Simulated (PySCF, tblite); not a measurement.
# C7H12BNO: geometry, infrared bands and NMR shifts

What infrared bands and NMR shifts should C7H12BNO (`CCB(OC)n1cccc1`) show?

Computed with tblite 0.8.0 and PySCF 2.14.0, with density-fitted response routines of our own, on a single molecule in the gas phase. Atoms are numbered from 0 throughout.

### 1 The starting structure

22 atoms, charge 0, multiplicity 1; geometry from: force field or distance geometry start.

Bonds of the start (Å): C0–C1 1.52, C1–B2 1.60, B2–O3 1.49, O3–C4 1.39, B2–N5 1.52, N5–C6 1.35, C6–C7 1.39, C7–C8 1.37, C8–C9 1.39, C9–N5 1.35, C0–H10 1.10, C0–H11 1.12, C0–H12 1.11, C1–H13 1.12, C1–H14 1.11, C4–H15 1.11, C4–H16 1.12, C4–H17 1.12, C6–H18 1.08, C7–H19 1.08, C8–H20 1.08, C9–H21 1.09.

### 2 Optimising the geometry with GFN2-xTB

The job: settings as JSON, then the geometry in Å.

```
{"job": {"kind": "relax", "xc": "GFN2-xTB", "basis": "xTB"}, "charge": 0, "multiplicity": 1}
C     -1.669600    -1.657400    -0.893800
C     -1.565900    -1.093600     0.513300
B     -0.620800     0.199500     0.571500
O     -1.240900     1.519500     0.858300
C     -1.602900     2.127700    -0.338300
N      0.886900     0.090400     0.427800
C      1.617700    -1.034500     0.294300
C      2.965100    -0.722000     0.221000
C      3.055900     0.644300     0.308200
C      1.757300     1.118900     0.444900
H     -0.686600    -1.950400    -1.290600
H     -2.333800    -2.556500    -0.880400
H     -2.137200    -0.899300    -1.561100
H     -1.141400    -1.873400     1.198700
H     -2.577800    -0.817200     0.888500
H     -2.030000     3.129000    -0.103600
H     -0.719000     2.297300    -1.004500
H     -2.392800     1.546100    -0.878000
H      1.205900    -2.035400     0.278000
H      3.784000    -1.422400     0.115600
H      3.953600     1.244500     0.287100
H      1.481800     2.164300     0.542300
```

Started as:

```bash
$ OMP_NUM_THREADS=1 python probes_run.py task.json out
```

One launch serves the whole session: the jobs run in the order shown.

**Question.** This job is followed by: GFN2-xTB harmonic vibrations, gas phase; GIAO PBE0/pcSseg-1 NMR shielding, non-relativistic, gas phase. Predict these results of the whole session: strongest single infrared mode (GFN2-xTB); zero-point energy (GFN2-xTB); ¹³C shifts against TMS (PBE0/pcSseg-1, means over atoms taken as alike); ¹H shifts against TMS (PBE0/pcSseg-1, means over atoms taken as alike); ¹¹B shifts against BF3·OEt2 (PBE0/pcSseg-1); ¹⁷O shifts against H2O (PBE0/pcSseg-1); ¹⁵N shifts against NH3 (PBE0/pcSseg-1).

**Answer**, as computed:

| quantity | value |
| --- | --- |
| strongest single infrared mode (GFN2-xTB) | 1303 cm⁻¹, 528 km/mol |
| zero-point energy (GFN2-xTB) | 114.1 kcal/mol |
| ¹³C shifts against TMS (PBE0/pcSseg-1, means over atoms taken as alike) | 126.3, 118.2, 55.8, 11.2, 7.1 ppm |
| ¹H shifts against TMS (PBE0/pcSseg-1, means over atoms taken as alike) | 7.16, 6.53, 4.19, 1.24, 1.14 ppm |
| ¹¹B shifts against BF3·OEt2 (PBE0/pcSseg-1) | 30.9 ppm |
| ¹⁷O shifts against H2O (PBE0/pcSseg-1) | 120.9 ppm |
| ¹⁵N shifts against NH3 (PBE0/pcSseg-1) | 208.5 ppm |

What this shows: The optimisation took 122 steps and gained 1.087 eV; among the close pairs (by a distance rule), B2–O3 changed most, from 1.486 to 1.341 Å. The lowest mode is imaginary (46i cm⁻¹), so the xTB geometry is not a minimum. The strongest single mode, at 1303 cm⁻¹, is carried by N5, B2, C7, C8. Unscaled tight-binding wavenumbers are off by several per cent, some by more. Its intensities can rank the bands wrongly. At PBE0/pcSseg-1: The widest tensor belongs to O3: span 314 ppm, with a paramagnetic part of -184 ppm. NICS(1)zz of -27 ppm above the planar ring from N5 marks a diatropic (aromatic) ring current.

Wall time with 22 atoms in the input: PBE0/pcSseg-1 NMR shielding in PySCF, 93 s, on one thread of Arm Neoverse N1. The hosts were shared with other jobs, which can slow a run.
